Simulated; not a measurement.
**LiRh: what a guessed cell relaxes into**

The task: take a trial cell of LiRh to zero force and stress.

Computed with an electronic-structure code (DFT PBE, scalar-relativistic, plane waves, PAW, unless a step's input says otherwise).

## 1. The structure to begin with

The structure is tetragonal, space group P4/nmm (No. 129). The conventional cell has a = 4.300 Å, b = 4.300 Å, c = 18.000 Å, α = 90.00°, β = 90.00°, γ = 90.00°. Li (site symmetry -4m2) has 4 Rh at 2.78 Å and 4 Li at 3.04 Å as nearest neighbours. Rh (site symmetry 4mm) is surrounded by 4 Li at 2.78 Å.

As a file:

```
Li Rh
1.0
     4.30016    0.00000    0.00000
     0.00000    4.30016    0.00000
     0.00000    0.00000   18.00000
Li Rh
2 2
Direct
  0.00000 0.00000 0.50000
  0.50000 0.50000 0.50000
  0.50000 0.00000 0.59790
  0.00000 0.50000 0.40210
```

Recipe of the guess: species swapped into a sheet modelled on a layer of MnGe, with Rh on the Ge sites and Li on the Mn sites. Lengths come from tabulated atomic sizes and are only a guess.

Only a and b are periodic; c spans vacuum, so the box's volume, pressure and space group aren't properties of the sheet.

## 2. A first look at the guess

input.yaml

```yaml
crystal:
  lattice:
    - [4.30015646, 0.0, 0.0]
    - [0.0, 4.30015646, 0.0]
    - [0.0, 0.0, 18.0]
  atoms:
    - { symbol: Li, position: [0.0, 0.0, 0.5] }
    - { symbol: Li, position: [0.5, 0.5, 0.5] }
    - { symbol: Rh, position: [0.5, 0.0, 0.59789756] }
    - { symbol: Rh, position: [0.0, 0.5, 0.40210244] }
  periodic: [true, true, false]
basis:
  ecutwfc: 420
kpoints:
  mp_grid: { grid: [4, 4, 1] }
hamiltonian:
  xc: pbe
scf:
  occupations: { method: gaussian, width: 0.1 }
  lower_state_search: "off"
output:
  forces: true
  stress: true
  eigenvalues: true
```

Launch:

```bash
$ dft run input.yaml --threads 1 --pin off --max-ram 2048MiB --backend cpu --events-out ev --progress --plain --runs-dir out
```

The program printed, shortened:

```text
Warning: crystal.periodic: the lattice vector that does not repeat stood 0.000° off the slab's normal, 18.000 Å along it as the deck builds it. The run solves the slab on a vector along the normal, 30.849 Å long, with every atom where it was (on the deck's vector they left 14.48 Å outside [...]
Warning: RAYON_NUM_THREADS=1 ignored (pool sized by the plan → 1); use --threads N
[...]
Pseudopotentials: kind: paw
Pseudopotential: Li, paw, valence charge 3, recommended cutoff 420 eV (normal), Li.paw
Pseudopotential: Rh, paw, valence charge 17, recommended cutoff 420 eV (normal), Rh.paw
Functional definition: PBE
[...]
Crystal: 4 atoms, lattice volume = 570.433 Å³
Basis set: ecut = 420 eV, 11127 PW (Γ), exchange–correlation on 60×60×432 points (8 copies of the dense FFT grid, shifted against one another)
[...]
SCF iter   9: F=-13208.040192 eV  HF=-13208.040192 eV  |F-HF|=3.94e-8  |Δ(HF+E_count)|=   5.77e-7  Δρ=2.65e-6  dr2=1.34e-8  ethr=2.50e-10  ⟨swp⟩=8.3  Hψ=670  notcnv=0
[...]
SCF converged after 9 iterations
Free energy (F): -13208.040192 eV
[...]
E sigma→0 (E₀):  -13207.993111 eV
Entropy (-TS):   -0.094163 eV (-23.541 meV/atom)
Fermi energy:    -4.518822 eV
[...]
--- Forces (eV/Å), atoms counted from 1 ---
  atom   1  Li     0.00000000     0.00000000     0.00000000
  atom   2  Li     0.00000000     0.00000000    -0.00000000
  atom   3  Rh     0.00000000     0.00000000    -0.82614835
  atom   4  Rh     0.00000000     0.00000000     0.82614835
[...]
--- 2D stress c σ (N/m, compression-positive) ---
       -3.714386       0.000000       0.000000
        0.000000      -3.714386       0.000000
        0.000000       0.000000       0.000000
  P = ½ c Tr σ = -3.7144 N/m
--- Band table (eV; the first three rows and the last of 6) ---
[... band rows left out ...]
[...]
```

It took 4.6 s on 1 thread of Intel Xeon Platinum 8488C (Sapphire Rapids), shared host; peak memory 0.64 GiB.

From the probe: largest force 0.83 eV/Å, gap on this mesh none (metal). A cheap, loose relaxation comes first.

## 3. Rough relaxation on the coarse mesh

Edit input.yaml of step 2 so:

```diff
@@ -24 +24,6 @@
   eigenvalues: true
+relax:
+  adjacent_minimum: "off"
+  f_tol: 0.04
+  max_steps: 70
+  cell: { stress_2d_tol: 0.16 }
```

Launch:

```bash
$ dft run input.yaml --threads 1 --pin off --max-ram 2048MiB --backend cpu --events-out ev --progress --plain --runs-dir out
```

The program printed:

```text
Warning: crystal.periodic: the lattice vector that does not repeat stood 0.000° off the slab's normal, 18.000 Å along it as the deck builds it. The run solves the slab on a vector along the normal, 30.849 Å long, with every atom where it was (on the deck's vector they left 14.48 Å outside them, and the widest stretch free of ions among them is 1.76 Å). A fractional position that the run reports is one of the run's cell, which starts as this one, and not of the deck's: it goes into a deck with that cell's vectors. The slab on that cell runs as it stands in a deck that lists each atom with its symbol and moment, types crystal.periodic and leaves out crystal.checkpoint, crystal.saddle_side, crystal.structure_sha256, crystal.space_group, crystal.setting, crystal.reduce_to_primitive, crystal.supercell, crystal.defects and each atom's wyckoff. Where those keys changed the vectors of the plane, lay the indices of each lattice_plane and lattice_line anew on these rows. Along the normal they count this vector already. An outside_sphere can name other atoms there (type this run's as sites). In the order of the run's atom list the slab is: crystal.lattice: [[4.30015646, 0.0, 0.0], [0.0, 4.30015646, 0.0], [0.0, 0.0, 30.848624320000003]]; position: [0.0, 0.0, 0.2917472074813091]; position: [0.5, 0.5, 0.2917472074813091]; position: [0.5, 0.0, 0.34886988697977694]; position: [0.0, 0.5, 0.2346245279828413];
Warning: RAYON_NUM_THREADS=1 ignored (pool sized by the plan → 1); use --threads N
crystal.periodic: the lattice vector that does not repeat stood 0.000° off the slab's normal, 18.000 Å along it as the deck builds it. The run solves the slab on a vector along the normal, 30.849 Å long, with every atom where it was (on the deck's vector they left 14.48 Å outside them, and the widest stretch free of ions among them is 1.76 Å). A fractional position that the run reports is one of the run's cell, which starts as this one, and not of the deck's: it goes into a deck with that cell's vectors. The slab on that cell runs as it stands in a deck that lists each atom with its symbol and moment, types crystal.periodic and leaves out crystal.checkpoint, crystal.saddle_side, crystal.structure_sha256, crystal.space_group, crystal.setting, crystal.reduce_to_primitive, crystal.supercell, crystal.defects and each atom's wyckoff. Where those keys changed the vectors of the plane, lay the indices of each lattice_plane and lattice_line anew on these rows. Along the normal they count this vector already. An outside_sphere can name other atoms there (type this run's as sites). In the order of the run's atom list the slab is: crystal.lattice: [[4.30015646, 0.0, 0.0], [0.0, 4.30015646, 0.0], [0.0, 0.0, 30.848624320000003]]; position: [0.0, 0.0, 0.2917472074813091]; position: [0.5, 0.5, 0.2917472074813091]; position: [0.5, 0.0, 0.34886988697977694]; position: [0.0, 0.5, 0.2346245279828413];
Engine: dft, x86_64-unknown-linux-gnu
Pseudopotentials: kind: paw
Pseudopotential: Li, paw, valence charge 3, recommended cutoff 420 eV (normal), Li.paw
Pseudopotential: Rh, paw, valence charge 17, recommended cutoff 420 eV (normal), Rh.paw
Functional definition: PBE
  parameter kappa = 0.804
  parameter beta = 0.06672455060314922
  exchange = pbe_x(kappa = kappa, mu = beta*pi^2/3)
  correlation = pbe_c(beta = beta)
Crystal: 4 atoms, lattice volume = 570.433 Å³
Basis set: ecut = 420 eV, 11127 PW (Γ), exchange–correlation on 60×60×432 points (8 copies of the dense FFT grid, shifted against one another)
Bands: 24, of which v1, the nominal top of the filled ones, is band 20 counted from 1 (19 counted from 0)
Symmetry: 16 space group operations
Space group: P4/nmm (ITA 129), of the structure as read, at distance tolerance 8.3e-5 Å
k-points: 6 of 16
Non-local potential: Li, projectors of the file, l = 0: 3, l = 1: 2, l = 2: 1
Non-local potential: Rh, projectors of the file, l = 0: 3, l = 1: 2, l = 2: 2, l = 3: 1
PAW form: soft (Blöchl's): semilocal exchange-correlation on the pseudo side does not see the compensation charge
PAW one-centre angular grid: Li, 110 points (default); XC on 64 Gauss nodes
PAW one-centre angular grid: Rh, 590 points (default); XC on 64 Gauss nodes
Initial density: superposition of atomic densities (neutral atoms: chi_scale 0, normalization atom), corrected by the library's trained network
Initial wavefunctions: pseudopotential atomic-orbital guess
Functional: x = pbe(κ = 0.804, μ = 0.2195149727645171), c = pbe(β = 0.06672455060314922)
SCF iter   1: F=—  HF=-13208.054621 eV  |F-HF|=—  |Δ(HF+E_count)|=         —  Δρ=6.28e-3  dr2=1.75e-1  ethr=1.77e-3  ⟨swp⟩=8.0  Hψ=739  notcnv=0
preconditioner: auto → LDOS  [metal: Δε(μ)=0.048 eV  Ē_g=2.182 eV  σ=0.100 eV  W_gap=0.26  n_scr=52 (ndim 8)  ℏωp=7.0 eV  f_vac=0.770  D(μ)=17.31/eV (n_scr^D=134)  β→1.0]
SCF iter   2: F=—  HF=-13208.090966 eV  |F-HF|=—  |Δ(HF+E_count)|=   3.63e-2  Δρ=1.42e-2  dr2=4.85e-1  ethr=4.39e-4  ⟨swp⟩=3.0  Hψ=342  notcnv=0  recentre
SCF iter   3: F=—  HF=-13208.044145 eV  |F-HF|=—  |Δ(HF+E_count)|=   4.68e-2  Δρ=4.00e-3  dr2=3.25e-2  ethr=4.39e-4  ⟨swp⟩=2.2  Hψ=232  notcnv=0
SCF iter   4: F=—  HF=-13208.039702 eV  |F-HF|=—  |Δ(HF+E_count)|=   4.44e-3  Δρ=5.24e-4  dr2=9.19e-4  ethr=8.14e-5  ⟨swp⟩=1.8  Hψ=169  notcnv=0
SCF iter   5: F=—  HF=-13208.040107 eV  |F-HF|=—  |Δ(HF+E_count)|=   4.05e-4  Δρ=2.09e-4  dr2=2.83e-4  ethr=2.30e-6  ⟨swp⟩=2.2  Hψ=217  notcnv=0
SCF iter   6: F=—  HF=-13208.040144 eV  |F-HF|=—  |Δ(HF+E_count)|=   3.64e-5  Δρ=5.85e-5  dr2=1.61e-5  ethr=7.08e-7  ⟨swp⟩=2.2  Hψ=203  notcnv=0
SCF iter   7: F=—  HF=-13208.040190 eV  |F-HF|=—  |Δ(HF+E_count)|=   4.65e-5  Δρ=1.34e-5  dr2=2.36e-6  ethr=4.03e-8  ⟨swp⟩=2.2  Hψ=228  notcnv=0
SCF iter   8: F=—  HF=-13208.040192 eV  |F-HF|=—  |Δ(HF+E_count)|=   1.20e-6  Δρ=5.71e-6  dr2=1.72e-7  ethr=5.89e-9  ⟨swp⟩=2.0  Hψ=201  notcnv=0
SCF iter   9: F=-13208.040192 eV  HF=-13208.040192 eV  |F-HF|=4.34e-8  |Δ(HF+E_count)|=   5.67e-7  Δρ=2.58e-6  dr2=1.46e-8  ethr=2.50e-10  ⟨swp⟩=8.3  Hψ=672  notcnv=0
SCF 1 converged in 9 iterations: F = -13208.040192 eV  dr2 = 1.46e-8
relax step   1: F+E_penalty+E_count = -13208.04019222 eV  Δ(F+E_penalty+E_count) = +0.000e0 eV  max|allowed force component| = 8.262e-1 eV/Å  Δτ_max = 0.0000 Å  P = -3.714 N/m  Ω = 570.433 Å³  fix = [c, alpha, beta]  reactions: c +0.000 N/m  (9 SCF iters, dr2 threshold 1.00e-7 eV, accepted)
[... from here on, the SCF cycles and remarks between the steps are left out ...]
relax step   2: F+E_penalty+E_count = -13208.43238574 eV  Δ(F+E_penalty+E_count) = -3.922e-1 eV  max|allowed force component| = 5.878e-1 eV/Å  Δτ_max = 0.1966 Å  P = -3.091 N/m  Ω = 554.330 Å³  energy of the carried Pulay correction = +3.542e-4 eV  fix = [c, alpha, beta]  reactions: c +0.000 N/m  (8 SCF iters, dr2 threshold 4.00e-7 eV, accepted)
relax step   3: F+E_penalty+E_count = -13208.71667946 eV  Δ(F+E_penalty+E_count) = -2.843e-1 eV  max|allowed force component| = 2.842e-1 eV/Å  Δτ_max = 0.1953 Å  P = -1.828 N/m  Ω = 532.289 Å³  energy of the carried Pulay correction = +8.559e-4 eV  fix = [c, alpha, beta]  reactions: c +0.000 N/m  (8 SCF iters, dr2 threshold 4.00e-7 eV, accepted)
relax step   4: F+E_penalty+E_count = -13208.79814202 eV  Δ(F+E_penalty+E_count) = -8.146e-2 eV  max|allowed force component| = 1.279e-1 eV/Å  Δτ_max = 0.1783 Å  P = +0.466 N/m  Ω = 501.678 Å³  energy of the carried Pulay correction = +1.587e-3 eV  fix = [c, alpha, beta]  reactions: c +0.000 N/m  (8 SCF iters, dr2 threshold 4.00e-7 eV, accepted)
relax step   5: F+E_penalty+E_count = -13208.80773670 eV  Δ(F+E_penalty+E_count) = -9.595e-3 eV  max|allowed force component| = 2.825e-2 eV/Å  Δτ_max = 0.0594 Å  P = -0.345 N/m  Ω = 506.973 Å³  energy of the carried Pulay correction = +1.458e-3 eV  fix = [c, alpha, beta]  reactions: c +0.000 N/m  (9 SCF iters, dr2 threshold 4.00e-7 eV, accepted)
relax step   6: F+E_penalty+E_count = -13208.81542201 eV  Δ(F+E_penalty+E_count) = -7.685e-3 eV  max|allowed force component| = 5.473e-2 eV/Å  Δτ_max = 0.0359 Å  P = -0.642 N/m  Ω = 502.389 Å³  energy of the carried Pulay correction = +1.570e-3 eV  fix = [c, alpha, beta]  reactions: c +0.000 N/m  (7 SCF iters, dr2 threshold 1.63e-7 eV, accepted)
relax step   7: F+E_penalty+E_count = -13208.84715619 eV  Δ(F+E_penalty+E_count) = -3.173e-2 eV  max|allowed force component| = 1.061e-1 eV/Å  Δτ_max = 0.0692 Å  P = -1.220 N/m  Ω = 491.754 Å³  energy of the carried Pulay correction = +1.833e-3 eV  fix = [c, alpha, beta]  reactions: c +0.000 N/m  (7 SCF iters, dr2 threshold 4.00e-7 eV, accepted)
relax step   8: F+E_penalty+E_count = -13208.96505155 eV  Δ(F+E_penalty+E_count) = -1.179e-1 eV  max|allowed force component| = 1.073e-1 eV/Å  Δτ_max = 0.1382 Å  P = -2.412 N/m  Ω = 468.862 Å³  energy of the carried Pulay correction = +2.419e-3 eV  fix = [c, alpha, beta]  reactions: c +0.000 N/m  (8 SCF iters, dr2 threshold 4.00e-7 eV, accepted)
relax step   9: F+E_penalty+E_count = -13209.25606111 eV  Δ(F+E_penalty+E_count) = -2.910e-1 eV  max|allowed force component| = 1.007e-2 eV/Å  Δτ_max = 0.1966 Å  P = -4.083 N/m  Ω = 428.301 Å³  energy of the carried Pulay correction = +3.523e-3 eV  fix = [c, alpha, beta]  reactions: c +0.000 N/m  (8 SCF iters, dr2 threshold 4.00e-7 eV, accepted)
relax step  10: F+E_penalty+E_count = -13209.58970682 eV  Δ(F+E_penalty+E_count) = -3.336e-1 eV  max|allowed force component| = 6.830e-2 eV/Å  Δτ_max = 0.1124 Å  P = -5.347 N/m  Ω = 393.139 Å³  energy of the carried Pulay correction = +4.555e-3 eV  fix = [c, alpha, beta]  reactions: c +0.000 N/m  (9 SCF iters, dr2 threshold 4.00e-7 eV, accepted)
relax step  11: F+E_penalty+E_count = -13210.20773598 eV  Δ(F+E_penalty+E_count) = -6.180e-1 eV  max|allowed force component| = 3.943e-1 eV/Å  Δτ_max = 0.0892 Å  P = -7.162 N/m  Ω = 348.135 Å³  energy of the carried Pulay correction = +5.991e-3 eV  fix = [c, alpha, beta]  reactions: c +0.000 N/m  (9 SCF iters, dr2 threshold 4.00e-7 eV, accepted)
relax step  12: F+E_penalty+E_count = -13210.92227985 eV  Δ(F+E_penalty+E_count) = -7.145e-1 eV  max|allowed force component| = 1.621e-1 eV/Å  Δτ_max = 0.1660 Å  P = -8.071 N/m  Ω = 306.192 Å³  energy of the carried Pulay correction = +7.459e-3 eV  fix = [c, alpha, beta]  reactions: c +0.000 N/m  (9 SCF iters, dr2 threshold 4.00e-7 eV, accepted)
relax step  13: F+E_penalty+E_count = -13211.47686198 eV  Δ(F+E_penalty+E_count) = -5.546e-1 eV  max|allowed force component| = 3.620e-1 eV/Å  Δτ_max = 0.0499 Å  P = -5.076 N/m  Ω = 266.211 Å³  energy of the carried Pulay correction = +8.986e-3 eV  fix = [c, alpha, beta]  reactions: c +0.000 N/m  (9 SCF iters, dr2 threshold 4.00e-7 eV, accepted)
relax step  14: F+E_penalty+E_count = -13211.61391659 eV  Δ(F+E_penalty+E_count) = -1.371e-1 eV  max|allowed force component| = 3.783e-1 eV/Å  Δτ_max = 0.1389 Å  P = +2.932 N/m  Ω = 230.117 Å³  energy of the carried Pulay correction = +1.048e-2 eV  fix = [c, alpha, beta]  reactions: c +0.000 N/m  (9 SCF iters, dr2 threshold 4.00e-7 eV, accepted)
relax step  15: F+E_penalty+E_count = -13211.66404567 eV  Δ(F+E_penalty+E_count) = -5.013e-2 eV  max|allowed force component| = 7.275e-3 eV/Å  Δτ_max = 0.0632 Å  P = -0.091 N/m  Ω = 239.689 Å³  energy of the carried Pulay correction = +1.007e-2 eV  fix = [c, alpha, beta]  reactions: c +0.000 N/m  (7 SCF iters, dr2 threshold 4.00e-7 eV, accepted)
relax step  16: F+E_penalty+E_count = -13211.65923568 eV  Δ(F+E_penalty+E_count) = +4.810e-3 eV  max|allowed force component| = 6.932e-3 eV/Å  Δτ_max = 0.0000 Å  P = -0.112 N/m  Ω = 239.689 Å³  fix = [c, alpha, beta]  reactions: c +0.000 N/m  stress off target by 1.12e-1 N/m on what of the cell is left free  SCF on the basis re-selected at this cell (its energy is not comparable with the rows above)  (10 SCF iters)
basis re-selected at this cell: Δ(F+E_penalty+E_count) = +4.810e-3 eV, ΔP = -0.021 N/m vs the last step (what re-selecting the basis moved, of the pressure what is left beyond the Pulay correction that the steps carried, after the strain that the cell walked since its last selection, with what the two solves' SCF thresholds leave and, on support functions, any second-order correction that the steps lacked; it is no measure of the basis error at this ecutwfc). The dense FFT grid was sized anew with the basis: this SCF ran on 20×20×216 points, the steps before it on 30×30×216, so part of this shift can come from that change (see relax.cell in the input reference). This SCF's stress stands 1.12e-1 N/m from its target on what of the cell is left free (relax.cell.stress_2d_tol is 1.60e-1 N/m) and its largest allowed force component is 6.93e-3 eV/Å (relax.f_tol is 4.00e-2 eV/Å): within both
SCF converged after 10 iterations
Free energy (F): -13211.659236 eV
Harris-Foulkes:  -13211.659236 eV  (|F-HF|=3.20e-10)
Internal energy: -13211.583254 eV  (E = F + TS)
E sigma→0 (E₀):  -13211.621245 eV
Entropy (-TS):   -0.075982 eV (-18.995 meV/atom)
Fermi energy:    -4.847486 eV
--- Per-component energies (eV) ---
  E_band       = -1262.898307
  E_kinetic    = 1191.080580
  E_local      = -106347.064667  (includes V_loc(G=0)·N_el)
  E_nonlocal   = 650.700836
  E_hartree    = 52197.234387
  E_xc         = -462.161576
  E_vxc        = -580.307581  (∫ρ·V_xc dr)
  E_paw        = -7218.670343  (= ΣΔE_a)
  E_vpaw       = -571.777786  (= ΣTr[D̂ρ^β])
  E_aug_tail   = 0.001817  (compensation charges beyond the density's cutoff)
  E_ewald      = 46777.295712
  E_smearing   = -0.075982  (= −TS)
  E_closure    = -0.000000  (closes the sum)
  Σ components = -13211.659236   (vs F -13211.659236, Δ=0.00e0)
--- Forces (eV/Å), atoms counted from 1 ---
  atom   1  Li    -0.00000000     0.00000000     0.00000000
  atom   2  Li     0.00000000     0.00000000    -0.00000000
  atom   3  Rh     0.00000000     0.00000000    -0.00693239
  atom   4  Rh    -0.00000000     0.00000000     0.00693239
  max |Σ_I F_I| component: 6.94e-18 eV/Å
--- 2D stress c σ (N/m, compression-positive) ---
       -0.111958      -0.000000       0.000000
       -0.000000      -0.111958      -0.000000
        0.000000       0.000000       0.000000
  P = ½ c Tr σ = -0.1120 N/m
--- Band table (eV; the first three rows and the last of 6) ---
  k-point 0: bands = ["-82.3443", "-82.3443", "-50.9156", "-50.1644", "-50.1371", "-50.1371", "-50.1371", "-50.1371", "-50.1279", "-50.1264", "-9.1907", "-9.0495", "-7.8699", "-7.8391", "-7.1666", "-6.6622", "-5.0514", "-5.0514", "-4.9216", "-4.9216", "-4.1563", "-4.1544", "-4.0937", "-3.5393"]
  k-point 1: bands = ["-82.3325", "-82.3325", "-50.7966", "-50.2957", "-50.2693", "-50.2147", "-50.1433", "-50.1261", "-50.1261", "-50.1185", "-8.2641", "-8.0608", "-7.3583", "-6.9265", "-6.3998", "-6.3460", "-6.2249", "-6.1667", "-4.9322", "-4.8421", "-4.8195", "-4.8191", "-2.4933", "-1.7037"]
  k-point 2: bands = ["-82.3206", "-82.3206", "-50.5313", "-50.5313", "-50.3821", "-50.3821", "-50.1185", "-50.1185", "-50.1151", "-50.1151", "-7.5639", "-7.5639", "-7.4647", "-7.4647", "-6.2340", "-6.2340", "-5.4318", "-5.4318", "-4.7493", "-4.7493", "-3.6991", "-3.6991", "-1.4389", "-1.4389"]
  k-point 5: bands = ["-82.2973", "-82.2973", "-50.5114", "-50.5114", "-50.3759", "-50.3759", "-50.3334", "-50.3334", "-50.1121", "-50.1121", "-8.1448", "-8.1448", "-6.7285", "-6.7285", "-6.6195", "-6.6195", "-6.0880", "-6.0880", "-3.1226", "-3.1226", "-2.3480", "-2.3480", "1.0233", "1.0233"]
--- Relaxed structure (15 steps of the walk, 15 accepted, 1 SCFs on fresh bases) ---
  F+E_penalty+E_count = -13211.65923568 eV   max|allowed force component| = 6.932e-3 eV/Å   (the final SCF, on the basis selected at the relaxed cell)
  cell:  # Å, volume = 239.6886 Å³
    - [2.7874418308728814, -1.897333050226717e-33, 0.0]
    - [-1.897333050226717e-33, 2.7874418308728814, 0.0]
    - [0.0, 0.0, 30.848624320000003]
  atoms:
    - { symbol: Li, position: [9.876526886933144e-35, 1.4816157134563421e-36, 0.2917472074813091] }
    - { symbol: Li, position: [0.5, 0.5, 0.2917472074813091] }
    - { symbol: Rh, position: [0.5, 8.195357765575886e-36, 0.3593226535593399] }
    - { symbol: Rh, position: [-1.1598700133201587e-34, 0.5, 0.22417176140327838] }
```

Run time: 89 s. Hardware: 1 thread of Intel Xeon Platinum 8488C (Sapphire Rapids), shared host; peak memory 0.66 GiB.

The steps of the relaxation:

```
step  energy from step 1 (eV/cell)  largest force component (eV/Å)  area (Å²)
   1                        0.0000                          0.8262     18.491
   2                       -0.3922                          0.5878     17.969
   3                       -0.6765                          0.2842     17.255
   4                       -0.7579                          0.1279     16.263
   5                       -0.7675                          0.0282     16.434
   6                       -0.7752                          0.0547     16.286
   7                       -0.8070                          0.1061     15.941
   8                       -0.9249                          0.1073     15.199
   9                       -1.2159                          0.0101     13.884
  10                       -1.5495                          0.0683     12.744
  11                       -2.1675                          0.3943     11.285
  12                       -2.8821                          0.1621      9.926
  13                       -3.4367                          0.3620      8.630
  14                       -3.5737                          0.3783      7.460
  15                       -3.6239                          0.0073      7.770
  16                       -3.6190                          0.0069      7.770
```

Step 1 is the start. The plane-wave basis is chosen anew at step 16, where the geometry repeats and the energy can jump. The program itself set the box along c to 30.8 Å, to cut off the images.

```
                                                 before            after
                                 a (Å)            4.300            2.787
                                 b (Å)            4.300            2.787
                                 γ (°)             90.0             90.0
                        area (Å²/atom)             4.62             1.94
thickness between outermost nuclei (Å)             3.52             4.17
                 shortest distance (Å)            2.780            1.971
                           layer group  p4/nmm (No. 64)  p4/nmm (No. 64)
```

[end of part 1 of 4]
